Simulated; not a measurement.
# GaP (SC16): the structure under pressure, part 3 of 3

Aim: for GaP (SC16), follow the structure under pressure.

DFT r2SCAN, scalar-relativistic, plane waves, PAW.

### 4 Cell and atoms relaxed at 12 GPa

It takes the final geometry of step 3.

input.yaml reads:

```yaml
crystal:
  lattice:
    - [6.3676198506, 0.0, 0.0]
    - [0.0, 6.3676198506, 0.0]
    - [0.0, 0.0, 6.3676198506]
  atoms:
    - { symbol: Ga, position: [0.153928996, 0.153928996, 0.153928996] }
    - { symbol: Ga, position: [0.846071004, 0.846071004, 0.846071004] }
    - { symbol: Ga, position: [0.346071004, 0.846071004, 0.653928996] }
    - { symbol: Ga, position: [0.653928996, 0.153928996, 0.346071004] }
    - { symbol: Ga, position: [0.653928996, 0.346071004, 0.846071004] }
    - { symbol: Ga, position: [0.346071004, 0.653928996, 0.153928996] }
    - { symbol: Ga, position: [0.846071004, 0.653928996, 0.346071004] }
    - { symbol: Ga, position: [0.153928996, 0.346071004, 0.653928996] }
    - { symbol: P, position: [0.6399986776, 0.6399986776, 0.6399986776] }
    - { symbol: P, position: [0.3600013224, 0.3600013224, 0.3600013224] }
    - { symbol: P, position: [0.8600013224, 0.3600013224, 0.1399986776] }
    - { symbol: P, position: [0.1399986776, 0.6399986776, 0.8600013224] }
    - { symbol: P, position: [0.1399986776, 0.8600013224, 0.3600013224] }
    - { symbol: P, position: [0.8600013224, 0.1399986776, 0.6399986776] }
    - { symbol: P, position: [0.3600013224, 0.1399986776, 0.8600013224] }
    - { symbol: P, position: [0.6399986776, 0.8600013224, 0.1399986776] }
scf:
  occupations: { method: gaussian, width: 0.03 }
output:
  forces: true
  stress: true
  eigenvalues: true
hamiltonian:
  xc: r2scan
basis:
  ecutwfc: 500
kpoints:
  mp_grid: { grid: [6, 6, 6] }
relax:
  f_tol: 0.005
  max_steps: 60
  cell: { stress_tol: 0.05, p_target: 12 }
```

On the command line:

```console
$ dft run input.yaml --threads 4 --pin off --max-ram 10240MiB --backend cpu --events-out ev --progress --plain --runs-dir out
```

What it wrote:

```text
Warning: RAYON_NUM_THREADS=4 ignored (pool sized by the plan → 4); use --threads N
[... 10 set-up lines as earlier in the session ...]
Crystal: 16 atoms, lattice volume = 258.185 Å³
Basis set: ecut = 500 eV, 6619 PW (Γ), exchange–correlation on 192×192×192 points (64 copies of the dense FFT grid, shifted against one another)
Bands: 88, of which v1, the nominal top of the filled ones, is band 72 counted from 1 (71 counted from 0)
[... 2 set-up lines as earlier in the session ...]
k-points: 24 of 216
[... 10 set-up lines as earlier in the session ...]
SCF iter   1: F=—  HF=-36398.747694 eV  |F-HF|=—  |Δ(HF+E_count)|=         —  Δρ=9.99e-3  dr2=1.45e-1  dr2_τ=1.03e-1  ethr=1.77e-3  ⟨swp⟩=8.2  Hψ=9601  notcnv=0  defer=17
preconditioner: auto → Resta (q_TF=auto, 2.475 Å⁻¹)  ε∞=4.4  [insulator: Δε(μ)=0.545 eV  Ē_g=15.074 eV  σ=0.030 eV  W_gap=1.00  n_scr=80 (ndim 8)  ℏωp=27.7 eV  f_vac=0.000  D(μ)=0.00/eV (n_scr^D=0)  ε∞_Penn≈4.4]
SCF iter   2: F=—  HF=-36398.953180 eV  |F-HF|=—  |Δ(HF+E_count)|=   2.05e-1  Δρ=3.00e-3  dr2=1.68e-2  dr2_τ=8.54e-4  ethr=1.01e-4  ⟨swp⟩=3.0  Hψ=4421  notcnv=0  defer=261
SCF iter   3: F=—  HF=-36398.948169 eV  |F-HF|=—  |Δ(HF+E_count)|=   5.01e-3  Δρ=2.51e-3  dr2=9.77e-3  dr2_τ=1.34e-4  ethr=1.16e-5  ⟨swp⟩=2.0  Hψ=3702  notcnv=0  defer=261
SCF iter   4: F=—  HF=-36398.948967 eV  |F-HF|=—  |Δ(HF+E_count)|=   7.98e-4  Δρ=3.64e-4  dr2=3.35e-4  dr2_τ=1.01e-5  ethr=6.79e-6  ⟨swp⟩=2.8  Hψ=3336  notcnv=0  defer=261
SCF iter   5: F=—  HF=-36398.949056 eV  |F-HF|=—  |Δ(HF+E_count)|=   8.91e-5  Δρ=1.13e-4  dr2=3.36e-5  dr2_τ=8.88e-7  ethr=2.33e-7  ⟨swp⟩=3.0  Hψ=3993  notcnv=0  defer=261
SCF iter   6: F=—  HF=-36398.949178 eV  |F-HF|=—  |Δ(HF+E_count)|=   1.22e-4  Δρ=2.07e-5  dr2=1.15e-6  dr2_τ=3.02e-8  ethr=2.33e-8  ⟨swp⟩=2.0  Hψ=3579  notcnv=0  defer=261
SCF iter   7: F=-36398.949179 eV  HF=-36398.949179 eV  |F-HF|=1.10e-8  |Δ(HF+E_count)|=   6.01e-7  Δρ=3.42e-6  dr2=3.12e-8  dr2_τ=5.20e-10  ethr=6.94e-11  ⟨swp⟩=11.0  Hψ=11737  notcnv=0
SCF 1 converged in 7 iterations: F = -36398.949179 eV  dr2 = 3.12e-8
relax step   1: F+E_penalty+E_count = -36398.94917861 eV  Δ(F+E_penalty+E_count) = +0.000e0 eV  max|allowed force component| = 1.970e-3 eV/Å  Δτ_max = 0.0000 Å  P = +16.991 GPa  Ω = 258.185 Å³  (7 SCF iters, dr2 threshold 1.00e-7 eV, accepted)
Crystal: 16 atoms, lattice volume = 266.499 Å³
Basis set: ecut = 500 eV, 6763 PW (Γ), exchange–correlation on 192×192×192 points (64 copies of the dense FFT grid, shifted against one another)
[... 2 set-up lines as earlier in the session ...]
iter 1 solved again at ethr=4.35e-6 eV; its pass at ethr=3.10e-3 eV (dr2=6.27e-3 eV) is discarded
SCF iter   1: F=—  HF=-36399.639014 eV  |F-HF|=—  |Δ(HF+E_count)|=         —  Δρ=1.84e-3  dr2=6.34e-3  dr2_τ=1.63e-2  ethr=4.35e-6  ⟨swp⟩=4.0  Hψ=10413  notcnv=0
preconditioner: auto → Resta (q_TF=auto, 2.462 Å⁻¹)  ε∞=4.4  [insulator: Δε(μ)=0.592 eV  Ē_g=14.823 eV  σ=0.030 eV  W_gap=1.00  n_scr=80 (ndim 8)  ℏωp=27.3 eV  f_vac=0.000  D(μ)=0.00/eV (n_scr^D=0)  ε∞_Penn≈4.4]
SCF iter   2: F=—  HF=-36399.706861 eV  |F-HF|=—  |Δ(HF+E_count)|=   6.78e-2  Δρ=1.28e-3  dr2=5.41e-3  dr2_τ=7.22e-5  ethr=4.35e-6  ⟨swp⟩=2.1  Hψ=4201  notcnv=0
SCF iter   3: F=—  HF=-36399.706114 eV  |F-HF|=—  |Δ(HF+E_count)|=   7.47e-4  Δρ=4.85e-4  dr2=6.25e-4  dr2_τ=1.31e-5  ethr=3.76e-6  ⟨swp⟩=2.0  Hψ=2764  notcnv=0
SCF iter   4: F=—  HF=-36399.706355 eV  |F-HF|=—  |Δ(HF+E_count)|=   2.41e-4  Δρ=1.24e-4  dr2=2.55e-5  dr2_τ=4.21e-7  ethr=4.34e-7  ⟨swp⟩=3.0  Hψ=4194  notcnv=0
SCF iter   5: F=—  HF=-36399.706363 eV  |F-HF|=—  |Δ(HF+E_count)|=   8.30e-6  Δρ=7.19e-5  dr2=1.92e-5  dr2_τ=2.28e-7  ethr=1.77e-8  ⟨swp⟩=2.0  Hψ=3903  notcnv=0
SCF iter   6: F=—  HF=-36399.706350 eV  |F-HF|=—  |Δ(HF+E_count)|=   1.31e-5  Δρ=3.85e-5  dr2=3.79e-6  dr2_τ=4.22e-8  ethr=1.33e-8  ⟨swp⟩=2.0  Hψ=3888  notcnv=0
SCF iter   7: F=-36399.706350 eV  HF=-36399.706350 eV  |F-HF|=1.67e-7  |Δ(HF+E_count)|=   1.06e-7  Δρ=1.34e-5  dr2=4.74e-7  dr2_τ=4.88e-9  ethr=1.11e-9  ⟨swp⟩=8.8  Hψ=10504  notcnv=0
SCF 2 converged in 7 iterations: F = -36399.706350 eV  dr2 = 4.74e-7
relax step   2: F+E_penalty+E_count = -36399.70635010 eV  Δ(F+E_penalty+E_count) = -7.572e-1 eV  max|allowed force component| = 2.232e-2 eV/Å  Δτ_max = 0.0128 Å  P = +12.394 GPa  Ω = 266.499 Å³  energy of the carried Pulay correction = -2.825e-3 eV  (7 SCF iters, dr2 threshold 1.60e-6 eV, accepted)
Crystal: 16 atoms, lattice volume = 267.323 Å³
iter 1 solved again at ethr=3.99e-7 eV; its pass at ethr=3.10e-3 eV (dr2=5.74e-4 eV) is discarded
SCF iter   1: F=—  HF=-36399.766436 eV  |F-HF|=—  |Δ(HF+E_count)|=         —  Δρ=6.65e-4  dr2=5.61e-4  dr2_τ=1.56e-3  ethr=3.99e-7  ⟨swp⟩=2.5  Hψ=8844  notcnv=0
preconditioner: auto → Resta (q_TF=auto, 2.461 Å⁻¹)  ε∞=4.4  [insulator: Δε(μ)=0.611 eV  Ē_g=14.801 eV  σ=0.030 eV  W_gap=1.00  n_scr=80 (ndim 8)  ℏωp=27.3 eV  f_vac=0.000  D(μ)=0.00/eV (n_scr^D=0)  ε∞_Penn≈4.4]
SCF iter   2: F=—  HF=-36399.769748 eV  |F-HF|=—  |Δ(HF+E_count)|=   3.31e-3  Δρ=3.87e-4  dr2=1.47e-4  dr2_τ=2.32e-6  ethr=3.90e-7  ⟨swp⟩=2.0  Hψ=3841  notcnv=0
SCF iter   3: F=—  HF=-36399.769917 eV  |F-HF|=—  |Δ(HF+E_count)|=   1.68e-4  Δρ=1.80e-4  dr2=3.80e-5  dr2_τ=2.88e-7  ethr=1.02e-7  ⟨swp⟩=2.2  Hψ=2447  notcnv=0
SCF iter   4: F=—  HF=-36399.769933 eV  |F-HF|=—  |Δ(HF+E_count)|=   1.59e-5  Δρ=2.57e-5  dr2=1.45e-6  dr2_τ=3.74e-8  ethr=2.64e-8  ⟨swp⟩=3.0  Hψ=3920  notcnv=0
SCF iter   5: F=-36399.769932 eV  HF=-36399.769932 eV  |F-HF|=3.98e-7  |Δ(HF+E_count)|=   5.12e-7  Δρ=1.36e-5  dr2=3.85e-7  dr2_τ=5.48e-9  ethr=2.70e-10  ⟨swp⟩=9.4  Hψ=12135  notcnv=0
SCF 3 converged in 5 iterations: F = -36399.769932 eV  dr2 = 3.85e-7
relax step   3: F+E_penalty+E_count = -36399.76993191 eV  Δ(F+E_penalty+E_count) = -6.358e-2 eV  max|allowed force component| = 1.149e-2 eV/Å  Δτ_max = 0.0058 Å  P = +12.005 GPa  Ω = 267.323 Å³  energy of the carried Pulay correction = -3.100e-3 eV  (5 SCF iters, dr2 threshold 3.88e-7 eV, accepted)
[... 10 lines left out ...]
relax step   4: F+E_penalty+E_count = -36399.77712751 eV  Δ(F+E_penalty+E_count) = -7.196e-3 eV  max|allowed force component| = 2.956e-3 eV/Å  Δτ_max = 0.0036 Å  P = +11.982 GPa  Ω = 267.416 Å³  energy of the carried Pulay correction = -3.131e-3 eV  (6 SCF iters, dr2 threshold 8.25e-9 eV, accepted)
[... 1 set-up line as earlier in the session ...]
iter 1 solved again at ethr=9.21e-8 eV; its pass at ethr=3.10e-3 eV (dr2=1.33e-4 eV) is discarded
SCF iter   1: F=—  HF=-36399.779808 eV  |F-HF|=—  |Δ(HF+E_count)|=         —  Δρ=1.69e-4  dr2=3.72e-6  dr2_τ=1.47e-6  ethr=9.21e-8  ⟨swp⟩=4.9  Hψ=15857  notcnv=0
preconditioner: auto → Resta (q_TF=auto, 2.461 Å⁻¹)  ε∞=4.4  [insulator: Δε(μ)=0.605 eV  Ē_g=14.798 eV  σ=0.030 eV  W_gap=1.00  n_scr=80 (ndim 8)  ℏωp=27.2 eV  f_vac=0.000  D(μ)=0.00/eV (n_scr^D=0)  ε∞_Penn≈4.4]
SCF iter   2: F=—  HF=-36399.780349 eV  |F-HF|=—  |Δ(HF+E_count)|=   5.41e-4  Δρ=9.15e-5  dr2=2.56e-6  dr2_τ=5.11e-6  ethr=2.58e-9  ⟨swp⟩=2.8  Hψ=3985  notcnv=0
SCF iter   3: F=—  HF=-36399.780481 eV  |F-HF|=—  |Δ(HF+E_count)|=   1.32e-4  Δρ=1.71e-5  dr2=7.43e-8  dr2_τ=2.04e-7  ethr=1.78e-9  ⟨swp⟩=2.0  Hψ=3840  notcnv=0
SCF iter   4: F=—  HF=-36399.780486 eV  |F-HF|=—  |Δ(HF+E_count)|=   5.11e-6  Δρ=3.44e-6  dr2=1.46e-8  dr2_τ=4.47e-9  ethr=5.16e-11  ⟨swp⟩=2.9  Hψ=4044  notcnv=0
SCF iter   5: F=—  HF=-36399.780486 eV  |F-HF|=—  |Δ(HF+E_count)|=   1.04e-7  Δρ=1.16e-6  dr2=2.28e-9  dr2_τ=4.31e-10  ethr=1.01e-11  ⟨swp⟩=2.4  Hψ=3876  notcnv=0
SCF iter   6: F=—  HF=-36399.780486 eV  |F-HF|=—  |Δ(HF+E_count)|=  5.75e-10  Δρ=5.68e-7  dr2=3.13e-10  dr2_τ=1.45e-10  ethr=1.58e-12  ⟨swp⟩=2.0  Hψ=2715  notcnv=0
SCF iter   7: F=-36399.780486 eV  HF=-36399.780486 eV  |F-HF|=9.46e-11  |Δ(HF+E_count)|=   3.38e-9  Δρ=8.07e-8  dr2=6.45e-12  dr2_τ=4.01e-12  ethr=1.00e-12  ⟨swp⟩=6.7  Hψ=8499  notcnv=0
SCF 5 converged in 7 iterations: F = -36399.780486 eV  dr2 = 6.45e-12
relax step   5: F+E_penalty+E_count = -36399.78048603 eV  Δ(F+E_penalty+E_count) = -3.359e-3 eV  max|allowed force component| = 2.960e-3 eV/Å  Δτ_max = 0.0000 Å  P = +11.990 GPa  Ω = 267.416 Å³  stress off target by 1.05e-2 GPa  SCF on the basis re-selected at this cell (its energy is not comparable with the rows above)  (7 SCF iters)
basis re-selected at this cell: Δ(F+E_penalty+E_count) = -3.359e-3 eV, ΔP = +0.007 GPa vs the last step (what re-selecting the basis moved, of the pressure what is left beyond the Pulay correction that the steps carried, after the strain that the cell walked since its last selection, with what the two solves' SCF thresholds leave and, on support functions, any second-order correction that the steps lacked; it is no measure of the basis error at this ecutwfc). This SCF's stress stands 1.05e-2 GPa from its target on what of the cell is left free (relax.cell.stress_tol is 5.00e-2 GPa) and its largest allowed force component is 2.96e-3 eV/Å (relax.f_tol is 5.00e-3 eV/Å): within both
SCF converged after 7 iterations
Free energy (F): -36399.780486 eV
Harris-Foulkes:  -36399.780486 eV  (|F-HF|=9.46e-11)
Internal energy: -36399.780486 eV  (E = F + TS)
E sigma→0 (E₀):  -36399.780486 eV
Fermi energy:    10.299348 eV
--- Per-component energies (eV) ---
  E_band       = -210.789308
  E_kinetic    = 1512.840835
  E_local      = -16173.304040  (includes V_loc(G=0)·N_el)
  E_nonlocal   = 3682.268993
  E_hartree    = 7593.589127
  E_xc         = -982.446703
  E_vxc        = -1018.208583  (∫ρ·V_xc dr)
  E_paw        = -20631.184903  (= ΣΔE_a)
  E_vpaw       = -3449.896262  (= ΣTr[D̂ρ^β])
  E_aug_tail   = -0.000275  (compensation charges beyond the density's cutoff)
  E_vtau       = 48.331901  (kinetic-family band-sum trace: ∫τ·v_τ [+ j·A + Jᵃ·Aᵃ] dr)
  E_ewald      = -11395.592224
  E_core_change = -5.951296  (= ΣΔE_core)
  E_smearing   = -0.000000  (= −TS)
  E_closure    = 0.000000  (closes the sum)
  Σ components = -36399.780486   (vs F -36399.780486, Δ=0.00e0)
--- Forces (eV/Å), atoms counted from 1 ---
  atom   1  Ga     0.00280690     0.00280690     0.00280690
  atom   2  Ga    -0.00280690    -0.00280690    -0.00280690
  atom   3  Ga    -0.00280690    -0.00280690     0.00280690
  atom   4  Ga     0.00280690     0.00280690    -0.00280690
  atom   5  Ga     0.00280690    -0.00280690    -0.00280690
  atom   6  Ga    -0.00280690     0.00280690     0.00280690
  atom   7  Ga    -0.00280690     0.00280690    -0.00280690
  atom   8  Ga     0.00280690    -0.00280690     0.00280690
  atom   9  P      0.00295958     0.00295958     0.00295958
  atom  10  P     -0.00295958    -0.00295958    -0.00295958
  atom  11  P     -0.00295958    -0.00295958     0.00295958
  atom  12  P      0.00295958     0.00295958    -0.00295958
  atom  13  P      0.00295958    -0.00295958    -0.00295958
  atom  14  P     -0.00295958     0.00295958     0.00295958
  atom  15  P     -0.00295958     0.00295958    -0.00295958
  atom  16  P      0.00295958    -0.00295958     0.00295958
  max |Σ_I F_I| component: 3.86e-17 eV/Å
--- Stress (GPa, compression-positive) ---
       11.989512      -0.000000      -0.000000
       -0.000000      11.989512       0.000000
       -0.000000       0.000000      11.989512
  P = ⅓ Tr σ = 11.9895 GPa (119.895 kbar)
--- Band table (eV; the first three rows and the last of 24) ---
  k-point 0: bands = ["-5.9232", "-5.9194", "-5.9194", "-5.9194", "-5.8471", "-5.8471", "-5.8471", "-5.7309", "-5.7309", "-5.7309", "-5.7304", "-5.7124", "-5.7124", "-5.7124", "-5.7083", "-5.7083", "-5.7009", "-5.7009", "-5.7009", "-5.6813", "-5.6813", "-5.6813", "-5.6633", "-5.6633", "-5.6470", "-5.6470", "-5.6470", "-5.6212", "-5.6212", "-5.6212", "-5.6114", "-5.6114", "-5.6077", "-5.6077", "-5.6077", "-5.6018", "-5.6018", "-5.5860", "-5.5860", "-5.5860", "-4.7490", "-2.0675", "-2.0675", "-2.0675", "-1.1889", "-1.1889", "-1.1889", "-0.3533", "1.8631", "1.8631", "1.8631", "2.9169", "2.9169", "2.9169", "4.5140", "4.5140", "4.9425", "5.4621", "5.4621", "5.4621", "6.0763", "6.0763", "6.0763", "6.9858", "6.9858", "6.9858", "7.8240", "8.1531", "8.1531", "9.9960", "9.9960", "9.9960", "10.6010", "12.9500", "12.9500", "12.9500", "13.2423", "13.6562", "13.6562", "13.6562", "13.9911", "13.9911", "13.9911", "14.1804", "14.1804", "14.1804", "14.7097", "15.7826"]
  k-point 1: bands = ["-5.9292", "-5.9230", "-5.9181", "-5.9115", "-5.8581", "-5.8536", "-5.8400", "-5.7413", "-5.7322", "-5.7307", "-5.7228", "-5.7125", "-5.7120", "-5.7117", "-5.7116", "-5.7077", "-5.7029", "-5.6990", "-5.6938", "-5.6813", "-5.6802", "-5.6790", "-5.6675", "-5.6640", "-5.6474", "-5.6449", "-5.6448", "-5.6326", "-5.6199", "-5.6196", "-5.6131", "-5.6098", "-5.6088", "-5.6075", "-5.6030", "-5.6020", "-5.6013", "-5.5891", "-5.5827", "-5.5814", "-4.6468", "-2.5424", "-2.0020", "-1.9837", "-1.2115", "-1.1394", "-0.9562", "-0.4457", "1.7600", "1.8145", "1.8944", "2.7363", "2.9483", "3.4295", "4.2276", "4.4530", "4.8944", "5.4595", "5.5334", "5.8128", "5.9639", "6.0314", "6.5383", "6.7297", "7.3477", "7.3594", "7.5930", "8.1433", "8.1862", "9.3498", "9.7721", "9.8529", "10.9091", "12.3568", "12.6679", "12.8839", "13.0506", "13.3371", "13.4859", "13.5241", "13.6493", "13.8765", "13.9445", "14.7124", "14.7227", "14.8893", "15.1218", "15.1768"]
  k-point 2: bands = ["-5.9342", "-5.9302", "-5.9124", "-5.8996", "-5.8801", "-5.8684", "-5.8209", "-5.7658", "-5.7329", "-5.7270", "-5.7225", "-5.7139", "-5.7117", "-5.7099", "-5.7086", "-5.7060", "-5.7050", "-5.6963", "-5.6843", "-5.6815", "-5.6800", "-5.6756", "-5.6755", "-5.6671", "-5.6466", "-5.6422", "-5.6395", "-5.6386", "-5.6187", "-5.6163", "-5.6151", "-5.6127", "-5.6066", "-5.6063", "-5.6047", "-5.6030", "-5.5974", "-5.5946", "-5.5768", "-5.5749", "-4.3499", "-3.2537", "-1.8169", "-1.7421", "-1.3232", "-1.0220", "-1.0079", "-0.6440", "1.6253", "1.8406", "2.2140", "2.6344", "2.9840", "3.5614", "4.2657", "4.3582", "4.9062", "5.2804", "5.7646", "5.8075", "6.1543", "6.4703", "6.7868", "6.8775", "7.4954", "7.6582", "7.8614", "8.0480", "8.2862", "8.7052", "9.1375", "9.5014", "11.3229", "11.4346", "11.8273", "12.3828", "12.6493", "13.2463", "13.3156", "13.4990", "13.9442", "13.9490", "14.2313", "14.4433", "14.7432", "14.8376", "15.2013", "15.2186"]
  k-point 23: bands = ["-5.9088", "-5.9088", "-5.9088", "-5.9088", "-5.8835", "-5.8835", "-5.8835", "-5.8835", "-5.7128", "-5.7128", "-5.7128", "-5.7128", "-5.7035", "-5.7035", "-5.7035", "-5.7035", "-5.6955", "-5.6955", "-5.6955", "-5.6955", "-5.6738", "-5.6738", "-5.6738", "-5.6738", "-5.6249", "-5.6249", "-5.6249", "-5.6249", "-5.6249", "-5.6249", "-5.6249", "-5.6249", "-5.5909", "-5.5909", "-5.5909", "-5.5909", "-5.5897", "-5.5897", "-5.5897", "-5.5897", "-2.4818", "-2.4818", "-2.4818", "-2.4818", "-2.0732", "-2.0732", "-2.0732", "-2.0732", "3.5503", "3.5503", "3.5503", "3.5503", "4.2651", "4.2651", "4.2651", "4.2651", "6.1691", "6.1691", "6.1691", "6.1691", "6.5360", "6.5360", "6.5360", "6.5360", "6.6434", "6.6434", "6.6434", "6.6434", "7.1297", "7.1297", "7.1297", "7.1297", "12.4423", "12.4423", "12.4423", "12.4423", "13.4924", "13.4924", "13.4924", "13.4924", "13.7462", "13.7462", "13.7462", "13.7462", "14.4059", "14.4059", "14.4059", "14.4059"]
--- Relaxed structure (4 steps of the walk, 4 accepted, 1 SCFs on fresh bases) ---
  F+E_penalty+E_count = -36399.78048603 eV   max|allowed force component| = 2.960e-3 eV/Å   (the final SCF, on the basis selected at the relaxed cell)
  cell:  # Å, volume = 267.4165 Å³
    - [6.442622941402905, 0.0, -5.135813185032629e-34]
    - [7.703719777548943e-34, 6.442622941402905, 0.0]
    - [-5.135813185032629e-34, 0.0, 6.442622941402905]
  atoms:
    - { symbol: Ga, position: [0.15467300246789661, 0.15467300246789661, 0.15467300246789661] }
    - { symbol: Ga, position: [0.8453269975321032, 0.8453269975321032, 0.8453269975321032] }
    - { symbol: Ga, position: [0.34532699753210333, 0.8453269975321032, 0.6546730024678966] }
    - { symbol: Ga, position: [0.6546730024678966, 0.15467300246789661, 0.34532699753210333] }
    - { symbol: Ga, position: [0.6546730024678966, 0.34532699753210333, 0.8453269975321032] }
    - { symbol: Ga, position: [0.34532699753210333, 0.6546730024678966, 0.15467300246789661] }
    - { symbol: Ga, position: [0.8453269975321032, 0.6546730024678966, 0.34532699753210333] }
    - { symbol: Ga, position: [0.15467300246789661, 0.34532699753210333, 0.6546730024678966] }
    - { symbol: P, position: [0.6406795192700206, 0.6406795192700206, 0.6406795192700206] }
    - { symbol: P, position: [0.35932048072997946, 0.35932048072997946, 0.35932048072997946] }
    - { symbol: P, position: [0.8593204807299791, 0.35932048072997946, 0.1406795192700206] }
    - { symbol: P, position: [0.1406795192700206, 0.6406795192700206, 0.8593204807299791] }
    - { symbol: P, position: [0.1406795192700206, 0.8593204807299791, 0.35932048072997946] }
    - { symbol: P, position: [0.8593204807299791, 0.1406795192700206, 0.6406795192700206] }
    - { symbol: P, position: [0.35932048072997946, 0.1406795192700206, 0.8593204807299791] }
    - { symbol: P, position: [0.6406795192700206, 0.8593204807299791, 0.1406795192700206] }
```

It took 1.8 min on 4 threads of Intel Xeon Platinum 8259CL at 2.50GHz (Skylake/Cascade Lake), shared host; peak memory 1.7 GiB.

The steps of the relaxation:

| step | E - E(step 1) (eV/cell) | largest force component (eV/Å) | pressure (GPa) | volume (Å³) |
| --- | --- | --- | --- | --- |
| 1 | 0.0000 | 0.0020 | 16.99 | 258.19 |
| 2 | -0.7572 | 0.0223 | 12.39 | 266.50 |
| 3 | -0.8208 | 0.0115 | 12.01 | 267.32 |
| 4 | -0.8279 | 0.0030 | 11.98 | 267.42 |
| 5 | -0.8313 | 0.0030 | 11.99 | 267.42 |

Step 1 is the start. Step 5 repeats the geometry before it on a plane-wave basis chosen anew for that cell, so its energy need not be comparable with the rows above.

«Before» is this run's own start.

|  | before | after | change |
| --- | --- | --- | --- |
| a (Å) | 6.368 | 6.443 | +1.2 % |
| b (Å) | 6.368 | 6.443 | +1.2 % |
| c (Å) | 6.368 | 6.443 | +1.2 % |
| volume (Å³/atom) | 16.14 | 16.71 | +3.6 % |
| shortest distance (Å) | 2.273 | 2.284 | +0.5 % |
| space group (0.01 Å) | Pa-3 | Pa-3 | same |

Forces and stress were held to the start's 24 operations: a distortion of lower symmetry was not tested.

### 5 Results

What follows sums up all 3 parts.

```
step  volume (Å³/atom)  pressure (GPa)  energy above the lowest (meV/atom)  gap on the mesh (eV)     time
   2             15.65            22.0                               111.5                  0.55    2 min
   3             16.14            17.0                                52.0                  0.58    2 min
   4             16.71            12.0                                 0.0                  0.61  1.8 min
```

What this shows: From 12 to 22 GPa the volume falls by 6.4 %, and the gap on the mesh goes from 0.61 eV to 0.55 eV. The space group stays Pa-3, which the runs' symmetry holds.

The gaps are Kohn-Sham values of a semilocal functional, not quasiparticle or optical gaps. Such gaps usually fall short of the measured ones.
